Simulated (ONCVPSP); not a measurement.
# Ru: generating and testing an ONCV potential

Aim: build the potential from the settings below, then test how well it stands in for the atom: other configurations, scattering, ghost states and the plane-wave cutoff that it needs.

Program: ONCVPSP 4.0.1.1 (patched build). Reference atom: PBEsol, scalar-relativistic, spherical and spin-unpolarised. All values are calculated.

## 1. Settings

Typed settings, in words:

| Item | Value |
| --- | --- |
| element | ruthenium (Ru, Z = 44) |
| type | optimised norm-conserving Vanderbilt (ONCV) |
| frozen core | [Ar] 3d10 |
| valence charge | 16 |
| reference configuration | 4s2 4p6 4d7 5s1 |
| partial waves | 4s+5s: rc 1.60 bohr, ncon 3, nbas 6, qcut 7.6 1/bohr, 2 projectors; 4p: rc 1.78 bohr, ncon 4, nbas 7, qcut 6.7 1/bohr, 2 projectors, debl 1.3 Ha; 4d: rc 1.36 bohr, ncon 4, nbas 7, qcut 6.8 1/bohr, local |
| local potential | the d channel |
| core correction | Teter function, fcfact 2.5, rcfact 1.35 |

The outer shells as boxes (Hund's rule for the drawing; the calculation is spin-unpolarised):

```
[Ar] core
3d [↑↓][↑↓][↑↓][↑↓][↑↓]
4s [↑↓]
4p [↑↓][↑↓][↑↓]
4d [↑↓][↑↓][↑ ][↑ ][↑ ]
5s [↑ ]
```

## 2. Generating the potential

Ru.dat reads:

```
# ATOM AND REFERENCE CONFIGURATION
# atsym  z   nc   nv     iexc    psfile
  Ru 44.00    6    4  -116133      upf
#
#   n    l    f
    1    0    2.00
    2    0    2.00
    2    1    6.00
    3    0    2.00
    3    1    6.00
    3    2   10.00
    4    0    2.00
    4    1    6.00
    4    2    7.00
    5    0    1.00
#
# PSEUDOPOTENTIAL AND OPTIMIZATION
# lmax
    2
#
#   l,   rc,      ep,       ncon, nbas, qcut
    0    1.60    0.00    3    6    7.60
    1    1.78    0.00    4    7    6.70
    2    1.36    0.00    4    7    6.80
#
# LOCAL POTENTIAL
# lloc, lpopt,  rc(5),   dvloc0
    2    5    1.36    0.00
#
# VANDERBILT-KLEINMAN-BYLANDER PROJECTORs
# l, nproj, debl
    0    2    1.20
    1    2    1.30
    2    0    1.40
#
# MODEL CORE CHARGE
# icmod, fcfact, rcfact
    3    2.50    1.35
#
# LOG DERIVATIVE ANALYSIS
# epsh1, epsh2, depsh
   -4.00    5.00    0.02
#
# OUTPUT GRID
# rlmax, drl
    6.00    0.01
#
# TEST CONFIGURATIONS
# ncnf
    4
# nvcnf
#   n    l    f
    4
    4    0    2.00
    4    1    6.00
    4    2    7.00
    5    0    0.00
#
    4
    4    0    2.00
    4    1    6.00
    4    2    6.00
    5    0    0.00
#
    4
    4    0    2.00
    4    1    6.00
    4    2    5.00
    5    0    0.00
#
    4
    4    0    2.00
    4    1    6.00
    4    2    6.00
    5    0    2.00
#
```

Started as:

```
$ oncvpsp.x < Ru.dat > Ru.out
```

What the program wrote to Ru.out (without the consistency checks and plot data):

```text
ONCVPSP  (Optimized Norm-Conservinng Vanderbilt PSeudopotential)
scalar-relativistic version 4.0.1.1, modified

#   n    l    f        energy (Ha)
    1    0    2.00    -8.0571099E+02
    2    0    2.00    -1.1585219E+02
    2    1    6.00    -1.0377877E+02
    3    0    2.00    -2.0391792E+01
    3    1    6.00    -1.6424996E+01
    3    2   10.00    -1.0037270E+01
    4    0    2.00    -2.8045340E+00
    4    1    6.00    -1.7044325E+00
    4    2    7.00    -1.9171719E-01
    5    0    1.00    -1.5687351E-01

Reference configufation results
  iterations    30
  all-electron total energy (Ha)   -4.52843367D+03

Begin loop to  construct optimized pseudo wave functions
and semi-local pseudopoentials for all angular momenta

Calculating optimized projector #   1

 for l=   0

    Fraction of norm inside rc  0.936969
    Optimizing pswf for qcut=   7.61 a_B^-1,  ecut=  28.94 Ha
    Residual kinetic energy error=  5.75D-06 Ha

    Energy error per electron        Cutoff
         Ha          eV             Ha
         0.01000     0.27211       15.54
         0.00100     0.02721       20.51
         0.00010     0.00272       24.18
         0.00001     0.00027       27.62

Calculating optimized projector #   2

 for l=   0

    Fraction of norm inside rc  0.044459
    Optimizing pswf for qcut=   7.61 a_B^-1,  ecut=  28.94 Ha
    Residual kinetic energy error=  1.82D-06 Ha

    Energy error per electron        Cutoff
         Ha          eV             Ha
         0.01000     0.27211       10.50
         0.00100     0.02721       18.27
         0.00010     0.00272       22.81
         0.00001     0.00027       26.38

WARNING wellstate: negative energy specified for n= 5 l=  1
WARNING scattering state with energy  0.25000000
WARNING will be used for the first projector

   Wellstate for l =  1  n =  5
     eigenvalue =   0.2500
     asymptotic potential =   0.7500
     half-point radius =  3.6326

Calculating optimized projector #   1

 for l=   1

    Fraction of norm inside rc  0.929132
    Optimizing pswf for qcut=   6.69 a_B^-1,  ecut=  22.38 Ha
    Residual kinetic energy error=  6.13D-07 Ha

    Energy error per electron        Cutoff
         Ha          eV             Ha
         0.01000     0.27211       11.81
         0.00100     0.02721       15.26
         0.00010     0.00272       17.94
         0.00001     0.00027       19.99

Calculating optimized projector #   2

 for l=   1

    Fraction of norm inside rc  0.087953
    Optimizing pswf for qcut=   6.69 a_B^-1,  ecut=  22.38 Ha
    Residual kinetic energy error=  6.11D-06 Ha

    Energy error per electron        Cutoff
         Ha          eV             Ha
         0.01000     0.27211        9.80
         0.00100     0.02721       13.08
         0.00010     0.00272       15.89
         0.00001     0.00027       19.01

Calculating optimized projector #   1

 for l=   2

    Fraction of norm inside rc  0.403025
    Optimizing pswf for qcut=   6.79 a_B^-1,  ecut=  23.06 Ha
    Residual kinetic energy error=  1.76D-03 Ha

    Energy error per electron        Cutoff
         Ha          eV             Ha
         0.01000     0.27211       18.60
         0.00100     0.02721       24.94
         0.00010     0.00272       76.98
         0.00001     0.00027       94.18

Construct Vanderbilt / Kleinmman-Bylander projectors

B matrix Hermiticity error, ll=   0
   1   2    2.6181E-04

  Orthonormal projector coefficients  9.6364E+00  1.9034E+00

B matrix Hermiticity error, ll=   1
   1   2    2.2370E-04

  Orthonormal projector coefficients  3.6300E+00  1.0546E+00

Model core correction analysis
  based on d2Exc/dn_idn_j

d2excae - all-electron derivatives

   -3.334370D-02   -2.971797D-02   -1.667431D-02   -1.722436D-03
   -2.971819D-02   -2.782524D-02   -1.771212D-02   -2.171508D-03
   -1.667460D-02   -1.771226D-02   -1.785550D-02   -9.569722D-03
   -1.722398D-03   -2.171266D-03   -9.566095D-03   -2.971263D-02

d2excps - pseudofunction derivatives with no core correction

   -4.103519D-02   -3.414954D-02   -1.798633D-02   -2.374955D-03
   -3.415037D-02   -3.135441D-02   -1.909316D-02   -2.538899D-03
   -1.798668D-02   -1.909334D-02   -1.866975D-02   -9.646779D-03
   -2.375155D-03   -2.538680D-03   -9.643153D-03   -2.976071D-02

rms 2nd derivative error    2.738086E-03

rmatch, rhocmatch    0.6852   17.0341

Teter function model core charge with specified parameters

d2excps - pseudofunction derivatives with core correction

   -3.297747D-02   -2.968029D-02   -1.677397D-02   -1.781434D-03
   -2.968040D-02   -2.818754D-02   -1.815098D-02   -2.223561D-03
   -1.677416D-02   -1.815109D-02   -1.837576D-02   -9.562247D-03
   -1.781384D-03   -2.223316D-03   -9.558620D-03   -2.971698D-02

rms 2nd derivative error    2.444927E-04

Pseudoatom total energy  -95.361033

Diagnostic tests using Vanderbilt-Kleinman-Bylander pseudopotentials
  1 or more projectors used as specified by nproj input data

   l    rcore       rmatch      e in        delta e   norm test  slope test

   0   1.6021941   1.6508401  -2.8045340   0.0000074   1.0001670   1.0001608
   0   1.6021941   1.6508401  -0.1568735   0.0000049   1.0000521   1.0000347

   1   1.7843448   1.8385213  -1.7044325   0.0000011   1.0001330   1.0001350
   1   1.7843448   1.8385213   0.2500000   0.0000172   1.0002479   1.0002479

   2   1.3632316   1.4046222  -0.1917172   0.0000043   1.0000050   0.9999997

 Testing for bound ghosts
   n   l    E NL Schr. Eq   E Basis Diag.   E Cutoff

   1   0       -2.804527       -2.804386     50.06
   2   0       -0.156869       -0.074096     50.06

   2   1       -1.704431       -1.704381     70.39

 Testing for highly-localized positive-energy ghosts
       l    <radius>/rc     E Basis Diag.   E Cutoff

       0        0.981695        9.808042     50.06  WARNING - GHOST(+)

Test configuration 0

   n   l     f        eae           eps        diff
   1   0  2.0000 -805.71098883
   2   0  2.0000 -115.85218642
   2   1  6.0000 -103.77877074
   3   0  2.0000  -20.39179182
   3   1  6.0000  -16.42499615
   3   2 10.0000  -10.03727010
   4   0  2.0000   -2.80453396   -2.80452659    7.37D-06
   4   1  6.0000   -1.70443252   -1.70443146    1.06D-06
   4   2  7.0000   -0.19171719   -0.19171285    4.34D-06
   5   0  1.0000   -0.15687351   -0.15686860    4.91D-06

    Total energies and differences
      AE_ref= -4.52843367D+03  AE_tst= -4.52843367D+03  dif=  0.00D+00
      PS_ref= -9.53610330D+01  PS_tst= -9.53610330D+01  dif=  2.84D-13
      PSP excitation error= -2.84D-13

Test configuration 1

   n   l     f        eae           eps        diff
   1   0  2.0000 -805.98174450
   2   0  2.0000 -116.11875702
   2   1  6.0000 -104.04560019
   3   0  2.0000  -20.65969562
   3   1  6.0000  -16.69288633
   3   2 10.0000  -10.30480825
   4   0  2.0000   -3.07605789   -3.07676412   -7.06D-04
   4   1  6.0000   -1.97731594   -1.97760762   -2.92D-04
   4   2  7.0000   -0.46107789   -0.46105323    2.47D-05

    Total energies and differences
      AE_ref= -4.52843367D+03  AE_tst= -4.52816542D+03  dif=  2.68D-01
      PS_ref= -9.53610330D+01  PS_tst= -9.50927098D+01  dif=  2.68D-01
      PSP excitation error= -6.92D-05

Test configuration 2

   n   l     f        eae           eps        diff
   1   0  2.0000 -806.45829341
   2   0  2.0000 -116.59952422
   2   1  6.0000 -104.52604996
   3   0  2.0000  -21.13820507
   3   1  6.0000  -17.17139138
   3   2 10.0000  -10.78377648
   4   0  2.0000   -3.54358226   -3.54382981   -2.48D-04
   4   1  6.0000   -2.43864784   -2.43878875   -1.41D-04
   4   2  6.0000   -0.88673808   -0.88670531    3.28D-05

    Total energies and differences
      AE_ref= -4.52843367D+03  AE_tst= -4.52749715D+03  dif=  9.37D-01
      PS_ref= -9.53610330D+01  PS_tst= -9.44244331D+01  dif=  9.37D-01
      PSP excitation error= -7.07D-05

Test configuration 3

   n   l     f        eae           eps        diff
   1   0  2.0000 -807.01636436
   2   0  2.0000 -117.16390676
   2   1  6.0000 -105.09005111
   3   0  2.0000  -21.69656995
   3   1  6.0000  -17.72973741
   3   2 10.0000  -11.34305219
   4   0  2.0000   -4.07862858   -4.07826095    3.68D-04
   4   1  6.0000   -2.96431452   -2.96419681    1.18D-04
   4   2  5.0000   -1.37199182   -1.37169368    2.98D-04

    Total energies and differences
      AE_ref= -4.52843367D+03  AE_tst= -4.52637226D+03  dif=  2.06D+00
      PS_ref= -9.53610330D+01  PS_tst= -9.32996099D+01  dif=  2.06D+00
      PSP excitation error= -1.28D-05

Test configuration 4

   n   l     f        eae           eps        diff
   1   0  2.0000 -805.83709021
   2   0  2.0000 -115.98637084
   2   1  6.0000 -103.91239453
   3   0  2.0000  -20.52356213
   3   1  6.0000  -16.55678478
   3   2 10.0000  -10.16974002
   4   0  2.0000   -2.92654474   -2.92529358    1.25D-03
   4   1  6.0000   -1.82091821   -1.82044392    4.74D-04
   4   2  6.0000   -0.28209390   -0.28216680   -7.29D-05
   5   0  2.0000   -0.19213026   -0.19207902    5.12D-05

    Total energies and differences
      AE_ref= -4.52843367D+03  AE_tst= -4.52837212D+03  dif=  6.16D-02
      PS_ref= -9.53610330D+01  PS_tst= -9.52994752D+01  dif=  6.16D-02
      PSP excitation error= -5.52D-07
```

Run time: 3.4 s. Hardware: 1 thread of AMD EPYC 9R45, shared host.

The projector energies used in the p channel were -1.704, 0.250 Ha; the program set a typed value aside.

Partial waves on a coarse radial grid (AE all-electron, PS pseudo):

```
r (bohr)    4p AE   4p PS    4s AE   4s PS
   0.089   0.3466  0.0234   0.3987  0.1103
   0.178  -0.1818  0.0908  -0.0680  0.2256
   0.267  -0.5492  0.1956  -0.5857  0.3488
   0.356  -0.4906  0.3272  -0.5545  0.4799
   0.445  -0.1823  0.4729  -0.1824  0.6147
   0.534   0.1931  0.6195   0.2719  0.7460
   0.623   0.5304  0.7543   0.6627  0.8645
   0.712   0.7867  0.8673   0.9372  0.9606
   0.801   0.9553  0.9513   1.0944  1.0268
   0.890   1.0449  1.0025   1.1531  1.0580
   0.979   1.0720  1.0210   1.1396  1.0535
   1.068   1.0535  1.0093   1.0784  1.0161
   1.157   1.0042  0.9724   0.9894  0.9519
   1.246   0.9359  0.9162   0.8870  0.8685
   1.335   0.8577  0.8472   0.7816  0.7745
   1.424   0.7759  0.7712   0.6794  0.6776
   1.513   0.6948  0.6932   0.5844  0.5841
   1.602   0.6172  0.6168   0.4984  0.4984
   1.691   0.5447  0.5446   0.4221  0.4221
   1.780   0.4782  0.4781   0.3556  0.3555
   1.869   0.4180  0.4180   0.2981  0.2981
   1.958   0.3641  0.3641   0.2490  0.2489
   2.047   0.3162  0.3162   0.2072  0.2072
   2.136   0.2740  0.2739   0.1720  0.1720
   2.225   0.2368  0.2368   0.1425  0.1425
   2.314   0.2044  0.2044   0.1178  0.1178
```

Densities times 4π (e/bohr³); a dash where the program caps the true core:

```csv
r (bohr),pseudo valence,true core,model core
0.089,3.613,–,41.35
0.267,7.033,–,32.65
0.445,12.08,–,20.13
0.623,15.85,33.01,9.441
0.801,16.16,4.865,3.202
0.979,13.14,0.6988,0.7088
1.157,9.003,0.1018,0.07852
1.335,5.597,0.01526,0.001034
1.513,3.336,0.002367,0.000861
1.691,1.993,0.0003763,0.0002991
1.869,1.226,6.171e-05,2.046e-06
2.047,0.7836,1.036e-05,3.974e-05
2.225,0.5204,1.732e-06,5.201e-06
```

## 3. The configuration tests of the same run

Energies count from the reference configuration 4s2 4p6 4d7 5s1; the error is all-electron less pseudo.

| valence configuration | charge | ΔE all-electron (eV) | error AE − PS (meV) |
| --- | --- | --- | --- |
| 4s2 4p6 4d7 5s0 | +1 | 7.300 | -1.9 |
| 4s2 4p6 4d6 5s0 | +2 | 25.484 | -1.9 |
| 4s2 4p6 4d5 5s0 | +3 | 56.094 | -0.3 |
| 4s2 4p6 4d6 5s2 | 0 | 1.675 | 0.0 |

## 4. Logarithmic derivatives

Taken from the files of the generation run. The phase is arctan(r·R′/R) of the radial function R, unwrapped, with energies in Ha. A pole is an energy at which the radial function vanishes at the test radius. The pseudo phase is shifted by a multiple of π to meet the all-electron one at the reference energy. Levels narrower than the energy grid can be missing from the poles. The last column is the largest difference on the grid between −0.5 and +0.5 Ha.

| channel | radius (bohr) | reference (Ha) | poles AE | poles PS | window around the reference with phases within 0.05 rad (Ha) | largest difference near zero (rad) |
| --- | --- | --- | --- | --- | --- | --- |
| s | 1.62 | -0.16 | -2.27 | -2.27 | the whole range | 0.000 |
| p | 1.81 | -1.70 | -1.29 | -1.29 | the whole range | 0.000 |
| d | 1.38 | -0.19 | 2.55 | 2.56 | the whole range | 0.000 |

Phases (rad) along the scan:

```csv
E (Ha),s AE,s PS,p AE,p PS
-3.98,0.904,0.904,1.258,1.258
-3.50,0.195,0.195,1.203,1.203
-3.02,-1.094,-1.094,1.100,1.100
-2.54,-1.479,-1.479,0.820,0.820
-2.06,-1.624,-1.624,-0.507,-0.507
-1.58,-1.713,-1.713,-1.419,-1.419
-1.10,-1.786,-1.786,-1.636,-1.636
-0.62,-1.862,-1.862,-1.753,-1.753
-0.14,-1.956,-1.956,-1.858,-1.858
0.34,-2.091,-2.091,-1.991,-1.991
0.82,-2.320,-2.320,-2.215,-2.215
1.30,-2.745,-2.746,-2.690,-2.690
1.78,-3.396,-3.398,-3.506,-3.508
2.26,-3.920,-3.922,-4.068,-4.069
2.74,-4.202,-4.204,-4.322,-4.323
3.22,-4.358,-4.360,-4.453,-4.454
3.70,-4.453,-4.455,-4.533,-4.534
4.18,-4.518,-4.521,-4.587,-4.589
4.66,-4.565,-4.568,-4.628,-4.630
```

## 5. Plane-wave cutoff and ghosts

From the same output: the cutoffs (Ha) at which the residual kinetic energy of the hardest occupied pseudo-wave falls to 1 and 0.1 mHa per electron are 25 Ha and 77 Ha.

The program's own ghost test: no bound ghost flagged; GHOST(+) flagged for s at 266.9 eV.

Cutoff (Ha) at which the first wave of each channel reaches a given error (Ha per electron):

```
  error     s     p     d
1.0e-02  15.5  11.8  18.6
3.2e-03  18.4  13.5  21.5
1.0e-03  20.5  15.3  24.9
3.2e-04  22.4  16.6  43.8
1.0e-04  24.2  17.9  77.0
3.2e-05  25.9  18.9  86.9
1.0e-05  27.6  20.0  94.2
```

## 6. Outcome

```
                                                quantity                          value
  cutoffs for 1 and 0.1 mHa per electron, occupied waves                25 Ha and 77 Ha
                                            bound ghosts                     none found
                                          GHOST(+) flags                    s at 267 eV
                            largest test error (AE − PS)  -1.9 meV, for 4s2 4p6 4d6 5s0
largest phase difference near zero energy, channels read                      0.000 rad
 rms error of d²Exc/dn², without and with the model core              2.74 and 0.24 mHa
                 projector energies reset by the program            p: -1.704, 0.250 Ha
```

In words: The worst unpolarised test, 4s2 4p6 4d6 5s0, is off by 1.9 meV on 25.5 eV; by total energies transferability rates as very good. It counts as of middling hardness, with 25 Ha needed at the looser tolerance. The tighter tolerance needs 77 Ha, and converged work needs a cutoff nearer that. At the looser tolerance the 4d wave is the slowest; 4s needs 21 Ha. It is free of bound ghosts as far as tested. Near zero energy the phases of the channels with partial waves agree within 0.001 rad. The program also flags highly localised states, GHOST(+) (s). All of this concerns the isolated atom, not yet a solid.
